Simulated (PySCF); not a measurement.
# C6H7Cl: reorganisation energies

Wanted: reorganisation energies for C6H7Cl (`C=C/C=C(\Cl)C=C`).

Programs: PySCF 2.14.0, with routines of our own; each step states its level. All values are computed. Atoms count from 0.

## (1) The system as given

14 atoms, charge 0, multiplicity 1; geometry from: GFN2-xTB.

## (2) Optimising the geometry at LC-wPBE/def2-SV(P)

The job: settings as JSON, then the geometry in Å.

```
{"job": {"xc": "LC-wPBE", "basis": "def2-SV(P)", "grid": 1, "kind": "geom"}, "charge": 0, "multiplicity": 1}
C     -3.035700     0.266664     0.090964
C     -1.877240     0.085640    -0.541795
C     -0.607864     0.086358     0.129930
C      0.597626    -0.089578    -0.445183
Cl     0.721041    -0.345724    -2.154551
C      1.837406    -0.076719     0.296898
C      3.053082    -0.243508    -0.215517
H     -3.077870     0.424212     1.156352
H     -3.975966     0.262815    -0.431974
H     -1.862630    -0.070017    -1.611579
H     -0.628917     0.241885     1.200699
H      1.715230     0.085223     1.359798
H      3.930057    -0.220650     0.406571
H      3.211069    -0.407074    -1.267756
```

Started as:

```bash
$ OMP_NUM_THREADS=1 python excited_run.py task.json out
```

One launch serves the whole session: the jobs run in the order shown.

Output:

```text
step   0  E = -692.36313069  max force = 0.015786
step   1  E = -692.36522386  max force = 0.003853
step   2  E = -692.36524649  max force = 0.000824
step   3  E = -692.36524214  max force = 0.001778
step   4  E = -692.36525631  max force = 0.000319
optimisation converged
```

Run time: 49 s. Hardware: 1 thread of Arm Neoverse V1, shared host; peak memory 0.55 GiB.

Relaxation path:

| step | energy from step 0 (eV) | largest force component (eV/Å) |
| --- | --- | --- |
| 0 | 0.0000 | 0.8117 |
| 1 | -0.0570 | 0.1981 |
| 2 | -0.0576 | 0.0424 |
| 3 | -0.0575 | 0.0914 |
| 4 | -0.0578 | 0.0164 |

Bond lengths before and after, largest changes first:

| bond | before (Å) | after (Å) | change (Å) |
| --- | --- | --- | --- |
| C3–C5 | 1.445 | 1.467 | +0.022 |
| C1–C2 | 1.436 | 1.458 | +0.022 |
| C6–H12 | 1.075 | 1.094 | +0.019 |
| C0–H8 | 1.076 | 1.094 | +0.018 |
| C0–H7 | 1.078 | 1.096 | +0.018 |
| C6–H13 | 1.077 | 1.094 | +0.018 |
| C5–H11 | 1.082 | 1.095 | +0.013 |
| C1–H9 | 1.081 | 1.095 | +0.013 |

The end geometry stands in the next job.

| at the end point | value |
| --- | --- |
| point group (found at 0.08 Å tolerance) | Cs |
| rotational constants (GHz) | 4.238, 1.268, 0.976 |
| dipole moment (D) | 1.32 |

## (3) Relaxation of an ion (C₆H₇Cl+ (doublet)): UKS LC-wPBE/def2-SV(P)

The job: settings as JSON, then the geometry in Å.

```
{"job": {"kind": "ionopt", "ions": [1], "xc": "LC-wPBE", "basis": "def2-SV(P)", "grid": 1}, "charge": 1, "multiplicity": 2}
C     -3.018149     0.305015     0.191147
C     -1.865263     0.125771    -0.457963
C     -0.564592     0.123626     0.200244
C      0.633026    -0.044180    -0.382396
Cl     0.765229    -0.291763    -2.088976
C      1.887746    -0.027884     0.377275
C      3.113460    -0.185772    -0.119977
H     -3.049723     0.463106     1.275483
H     -3.975271     0.300354    -0.339471
H     -1.868293    -0.029234    -1.541471
H     -0.559607     0.275408     1.285141
H      1.754624     0.132917     1.452690
H      3.991197    -0.157196     0.532638
H      3.279796    -0.348108    -1.189268
```

With the program's defaults for keys left out, this is: UKS LC-wPBE/def2-SV(P) geometry optimisation of the ion from the geometry of its parent, gas phase.

Output:

```text
step       E/Eh        max force   <S^2>
  0    -692.06071246   0.059893   0.8475
  1    -692.06428921   0.015454   0.8651
  2    -692.06422631   0.012253   0.8680
  3    -692.06578368   0.004909   0.8655
  4    -692.06611767   0.002669   0.8644
  5    -692.06611605   0.002142   0.8640
  6    -692.06615923   0.000728   0.8641
  7    -692.06614678   0.001575   0.8648
  8    -692.06616667   0.000532   0.8646
  9    -692.06616743   0.000428   0.8644
optimisation converged
```

Run time: 2.7 min. Hardware: 1 thread of Arm Neoverse V1, shared host; peak memory 0.64 GiB.

From this job:

| quantity | value |
| --- | --- |
| geometry moved (RMSD) | 0.036 Å |
| ⟨S²⟩ | 0.864 |

Bonds that changed most:

| bond | start (Å) | end (Å) |
| --- | --- | --- |
| C2–C3 | 1.342 | 1.406 |
| C1–C2 | 1.458 | 1.403 |
| C3–Cl4 | 1.730 | 1.686 |
| C3–C5 | 1.467 | 1.425 |
| C0–C1 | 1.335 | 1.372 |
| C5–C6 | 1.332 | 1.359 |

Mulliken spin populations:

C0 0.55; C1 -0.18; C2 0.23; C3 0.19; Cl4 0.05; C5 -0.19; C6 0.45; H7 -0.03; H8 -0.03; H9 0.01; H10 -0.01; H11 0.01; H12 -0.02; H13 -0.02

## (4) Relaxation of an ion (C₆H₇Cl− (doublet)): UKS LC-wPBE/def2-SV(P)

The job, as its differences from that of step 3:

```diff
@@ -1,2 +1,2 @@
-{"job": {"kind": "ionopt", "ions": [1], "xc": "LC-wPBE", "basis": "def2-SV(P)", "grid": 1}, "charge": 1, "multiplicity": 2}
+{"job": {"kind": "ionopt", "ions": [-1], "xc": "LC-wPBE", "basis": "def2-SV(P)", "grid": 1}, "charge": -1, "multiplicity": 2}
 C     -3.018149     0.305015     0.191147
```

Level: UKS LC-wPBE/def2-SV(P) geometry optimisation of the ion from the geometry of its parent, gas phase.

Output:

```text
step       E/Eh        max force   <S^2>
  0    -692.36462119   0.058438   0.8160
  1    -692.37202548   0.013878   0.8354
  2    -692.37319064   0.004517   0.8347
  3    -692.37276224   0.010141   0.8336
  4    -692.37358428   0.000919   0.8340
  5    -692.37353476   0.001786   0.8340
  6    -692.37359795   0.000643   0.8340
  7    -692.37360112   0.000605   0.8340
  8    -692.37360830   0.000270   0.8340
optimisation converged
```

Wall time 2.5 min (1 thread of Arm Neoverse V1, shared host); peak memory 0.68 GiB.

In short:

| quantity | value |
| --- | --- |
| geometry moved (RMSD) | 0.071 Å |
| ⟨S²⟩ | 0.834 |

Bonds that changed most:

| bond | start (Å) | end (Å) |
| --- | --- | --- |
| C2–C3 | 1.342 | 1.407 |
| C3–C5 | 1.467 | 1.411 |
| C1–C2 | 1.458 | 1.408 |
| C0–C1 | 1.335 | 1.378 |
| C5–C6 | 1.332 | 1.372 |
| C3–Cl4 | 1.730 | 1.761 |

## (5) Reorganisation energies: UKS LC-wPBE/def2-SV(P)

The job, as its differences from that of step 4:

```diff
@@ -1,2 +1,2 @@
-{"job": {"kind": "ionopt", "ions": [-1], "xc": "LC-wPBE", "basis": "def2-SV(P)", "grid": 1}, "charge": -1, "multiplicity": 2}
+{"job": {"kind": "reorg", "ions": [1, -1], "xc": "LC-wPBE", "basis": "def2-SV(P)", "grid": 1}, "charge": 0, "multiplicity": 1}
 C     -3.018149     0.305015     0.191147
```

Method: UKS LC-wPBE/def2-SV(P) four-point reorganisation energy, gas phase.

Output:

```text
final grid: 54704 points
cycle   1  E = -692.3144384272  dE =  1.151e+00  |g| = 3.803e-01  |ddm| = 4.008e+00
cycle   2  E = -692.3388598130  dE = -2.442e-02  |g| = 3.254e-01  |ddm| = 8.869e-01
cycle   3  E = -692.3639310689  dE = -2.507e-02  |g| = 5.587e-02  |ddm| = 4.161e-01
cycle   4  E = -692.3651057039  dE = -1.175e-03  |g| = 2.009e-02  |ddm| = 1.198e-01
cycle   5  E = -692.3652384532  dE = -1.327e-04  |g| = 5.044e-03  |ddm| = 2.982e-02
cycle   6  E = -692.3652538372  dE = -1.538e-05  |g| = 1.636e-03  |ddm| = 1.143e-02
cycle   7  E = -692.3652561364  dE = -2.299e-06  |g| = 5.591e-04  |ddm| = 4.847e-03
cycle   8  E = -692.3652562872  dE = -1.508e-07  |g| = 1.924e-04  |ddm| = 1.263e-03
cycle   9  E = -692.3652563053  dE = -1.809e-08  |g| = 6.089e-05  |ddm| = 3.895e-04
cycle  10  E = -692.3652563193  dE = -1.406e-08  |g| = 1.580e-05  |ddm| = 1.396e-04
cycle  11  E = -692.3652563069  dE =  1.246e-08  |g| = 5.367e-06  |ddm| = 6.203e-05
cycle  12  E = -692.3652563069  dE = -1.148e-11  |g| = 2.421e-06  |ddm| = 1.754e-05
converged SCF energy = -692.3652563069

hole transfer: vertical 8.4080 eV, relaxation of the ion converged
  adiabatic 8.1386 eV, lambda(ion) 0.2693, lambda(parent) 0.2757, total 0.5450 eV

electron transfer: vertical -0.1151 eV, relaxation of the ion converged
  adiabatic 0.2273 eV, lambda(ion) 0.3424, lambda(parent) 0.3473, total 0.6896 eV
```

It took 7.9 s on 1 thread of Arm Neoverse V1, shared host; peak memory 0.68 GiB.

## (6) Results

| quantity | value |
| --- | --- |
| point group | Cs |
| rotational constants (main isotopes) | 4.24, 1.27, 0.98 GHz |
| geometry moved (RMSD) (step 3, UKS LC-wPBE/def2-SV(P)) | 0.036 Å |
| geometry moved (RMSD) (step 4, UKS LC-wPBE/def2-SV(P)) | 0.071 Å |
| hole reorganisation energy (step 5, UKS LC-wPBE/def2-SV(P)) | 0.5450 eV |
| electron reorganisation energy (step 5, UKS LC-wPBE/def2-SV(P)) | 0.6896 eV |

The optimisation took 4 steps and gained 0.058 eV; among the bonds of the start, C3–C5 changed most, from 1.445 to 1.467 Å. No frequency check was run at this level, so the end point may be a saddle. In step 3 the state is spin-contaminated. In step 3 (relaxation of an ion), among the bonds C2–C3 changes most, from 1.342 to 1.406 Å. In step 4 (relaxation of an ion), among the bonds C2–C3 changes most, from 1.342 to 1.407 Å. In step 5 the cation is spin-contaminated.
